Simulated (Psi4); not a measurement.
# CH5Sb (SbH2Me): TPSS/def2-SVP (core potential, sweep point 1)

Aim: the vertical ionisation energy of CH5Sb (SbH2Me) at TPSS/def2-SVP (core potential, sweep point 1), from 2 runs. 

The results are computed with Psi4 1.11.

## Step 1: The molecule

CH5Sb: 7 atoms, total charge 0, spin state singlet. As SMILES, `[H][Sb]([H])[CH3]`. Geometry: a GFN2-xTB relaxation, a rough one for these elements and not checked as a minimum.

Bond lengths: Sb1–C4 2.158 Å, Sb1–H2 1.697 Å, Sb1–H3 1.697 Å, C4–H5 1.084 Å, C4–H6 1.084 Å, C4–H7 1.084 Å. Angles: Sb1–C4–H5 109.6°, Sb1–C4–H6 110.3°, Sb1–C4–H7 109.6°, H2–Sb1–C4 92.2°, H3–Sb1–C4 92.2°, H5–C4–H6 109.3°, H5–C4–H7 108.7°, H6–C4–H7 109.3°, H2–Sb1–H3 88.5°.

## Step 2: The energy at TPSS/def2-SVP (core potential, sweep point 1)

The input, ch5sb.dat:

```
memory 1600 MB

molecule {
  0 1
  Sb     0.481680     0.855550     1.018360
  H      1.866950     0.859560     0.037930
  H     -0.182310     2.048230     0.009780
  C     -0.424670    -0.735470    -0.124450
  H      0.063880    -1.674370     0.109640
  H     -0.331280    -0.537570    -1.185660
  H     -1.474250    -0.815930     0.134400
  symmetry c1
}

set {
  basis                def2-SVP
  puream               true
  scf_type             pk
  dft_radial_points    99
  dft_spherical_points 590
}

energy('tpss')
```

Launch:

```
psi4 ch5sb.dat ch5sb.out -n 1
```

ch5sb.out (excerpt; [...] marks lines left out):

```text
[...]
    !!!  WARNING: ECP capability is in beta. Please check occupations closely.  !!!
[...]
  Running in c1 symmetry.
[...]
  Nuclear repulsion =   74.751963545535205
[...]
  Multiplicity = 1
[...]
  Nalpha       = 17
  Nbeta        = 17
[...]
    Number of basis functions: 65
[...]
   @RKS iter   1:  -280.89424161786161   -1.54799e+00   1.18529e-02 DIIS/ADIIS
[...]
   @RKS iter   9:  -281.22671460051356   -8.75485e-09   1.64806e-07 DIIS
[...]
    Orbital Energies [Eh]
    ---------------------
    Doubly Occupied:
       1A    -10.001064     2A     -5.520504     3A     -3.780797
       4A     -3.780732     5A     -3.774705     6A     -1.201269
       7A     -1.200994     8A     -1.196325     9A     -1.196218
      10A     -1.193371    11A     -0.643211    12A     -0.505600
      13A     -0.373571    14A     -0.371460    15A     -0.295871
      16A     -0.284488    17A     -0.225584
[...]
  @RKS Final Energy:  -281.22671460051356
   => Energetics <=
    Nuclear Repulsion Energy =             74.7519635455352045
    One-Electron Energy =                -622.7511076273364097
    Two-Electron Energy =                 293.3435878420792733
    DFT Exchange-Correlation Energy =     -26.5711583607916353
    Empirical Dispersion Energy =           0.0000000000000000
    VV10 Nonlocal Energy =                  0.0000000000000000
    Total Energy =                       -281.2267146005135601
[...]
 Multipole Moments:
 ------------------------------------------------------------------------------------
     Multipole            Electronic (a.u.)      Nuclear  (a.u.)        Total (a.u.)
 ------------------------------------------------------------------------------------
 L = 1.  Multiply by 2.5417464519 to convert [e a0] to [Debye]
 Dipole X            :          8.5714679           -8.7122646           -0.1407966
 Dipole Y            :         15.1493380          -15.3930765           -0.2437385
 Dipole Z            :         15.0233845          -15.0715766           -0.0481920
 Magnitude           :                                                    0.2855777
[...]
```

Wall time 16 s (1 thread of Intel Xeon 6975P-C (Granite Rapids), shared host); peak memory 1.1 GiB.

## Step 3: The doublet cation, same level

The input, job.in:

```
memory 1600 MB

molecule {
  1 2
  Sb     0.481680     0.855550     1.018360
  H      1.866950     0.859560     0.037930
  H     -0.182310     2.048230     0.009780
  C     -0.424670    -0.735470    -0.124450
  H      0.063880    -1.674370     0.109640
  H     -0.331280    -0.537570    -1.185660
  H     -1.474250    -0.815930     0.134400
  symmetry c1
}

set globals {
  reference uks
  puream true
  scf_type pk
  dft_radial_points 99
  dft_spherical_points 590
  maxiter 150
}

energy_value, wavefunction = energy("tpss/def2-SVP", return_wfn=True)
```

Launch:

```
psi4 -i job.in -o job.out -n 1
```

job.out (excerpt; [...] marks lines left out):

```text
[...]
    !!!  WARNING: ECP capability is in beta. Please check occupations closely.  !!!
[...]
  Running in c1 symmetry.
[...]
  Nuclear repulsion =   74.751963545535205
[...]
  Multiplicity = 2
[...]
  Nalpha       = 17
  Nbeta        = 16
[...]
    Number of basis functions: 65
[...]
   @UKS iter   1:  -280.60577230075637   -1.25953e+00   1.09013e-02 ADIIS/DIIS
[...]
   @UKS iter  10:  -280.88561188193148   -8.05528e-08   7.57208e-07 DIIS
[...]
   @S^2 Observed:                7.518352473E-01
[...]
    Orbital Energies [Eh]
    ---------------------
    Alpha Occupied:
       1A    -10.234497     2A     -5.805819     3A     -4.068304
       4A     -4.062242     5A     -4.061968     6A     -1.487049
       7A     -1.485544     8A     -1.485385     9A     -1.480095
      10A     -1.479039    11A     -0.875925    12A     -0.763519
      13A     -0.596576    14A     -0.591094    15A     -0.536960
      16A     -0.527725    17A     -0.502883
    Alpha Virtual:
      18A     -0.258869    19A     -0.252864    20A     -0.171468
      21A     -0.094926    22A     -0.068676    23A     -0.064900
      24A      0.036303    25A      0.042965    26A      0.049459
[...]
  @UKS Final Energy:  -280.88561188193148
   => Energetics <=
    Nuclear Repulsion Energy =             74.7519635455352045
    One-Electron Energy =                -613.8542078738475993
    Two-Electron Energy =                 284.5046031252386456
    DFT Exchange-Correlation Energy =     -26.2879706788577252
    Empirical Dispersion Energy =           0.0000000000000000
    VV10 Nonlocal Energy =                  0.0000000000000000
    Total Energy =                       -280.8856118819314815
[...]
 Multipole Moments:
 ------------------------------------------------------------------------------------
     Multipole            Electronic (a.u.)      Nuclear  (a.u.)        Total (a.u.)
 ------------------------------------------------------------------------------------
 L = 1.  Multiply by 2.5417464519 to convert [e a0] to [Debye]
 Dipole X            :          8.4987321           -8.7122646           -0.2135325
 Dipole Y            :         15.0207070          -15.3930765           -0.3723694
 Dipole Z            :         14.8551821          -15.0715766           -0.2163944
 Magnitude           :                                                    0.4807096
[...]
```

It took 26 s on 1 thread of Intel Xeon 6975P-C (Granite Rapids), shared host; peak memory 1.1 GiB.

## Step 4: Outcome

At TPSS/def2-SVP (core potential, sweep point 1):

```
                                          quantity          value
                       singlet CH5Sb: total energy  -281.22671 Eh
                      singlet CH5Sb: dipole moment         0.73 D
                        singlet CH5Sb: HOMO energy       -6.14 eV
                        singlet CH5Sb: LUMO energy       -0.56 eV
                      singlet CH5Sb: HOMO–LUMO gap        5.58 eV
                      doublet cation: total energy  -280.88561 Eh
doublet cation: HOMO energy (highest over α and β)      -13.68 eV
 doublet cation: LUMO energy (lowest over α and β)      -12.39 eV
                              doublet cation: ⟨S²⟩          0.752
vertical ionisation energy (to the doublet cation)       9.282 eV
```

What this shows: The vertical ionisation energy comes to 9.28 eV (896 kJ/mol). The negative HOMO energy of the first species, 6.14 eV, lies 3.14 eV below that difference.
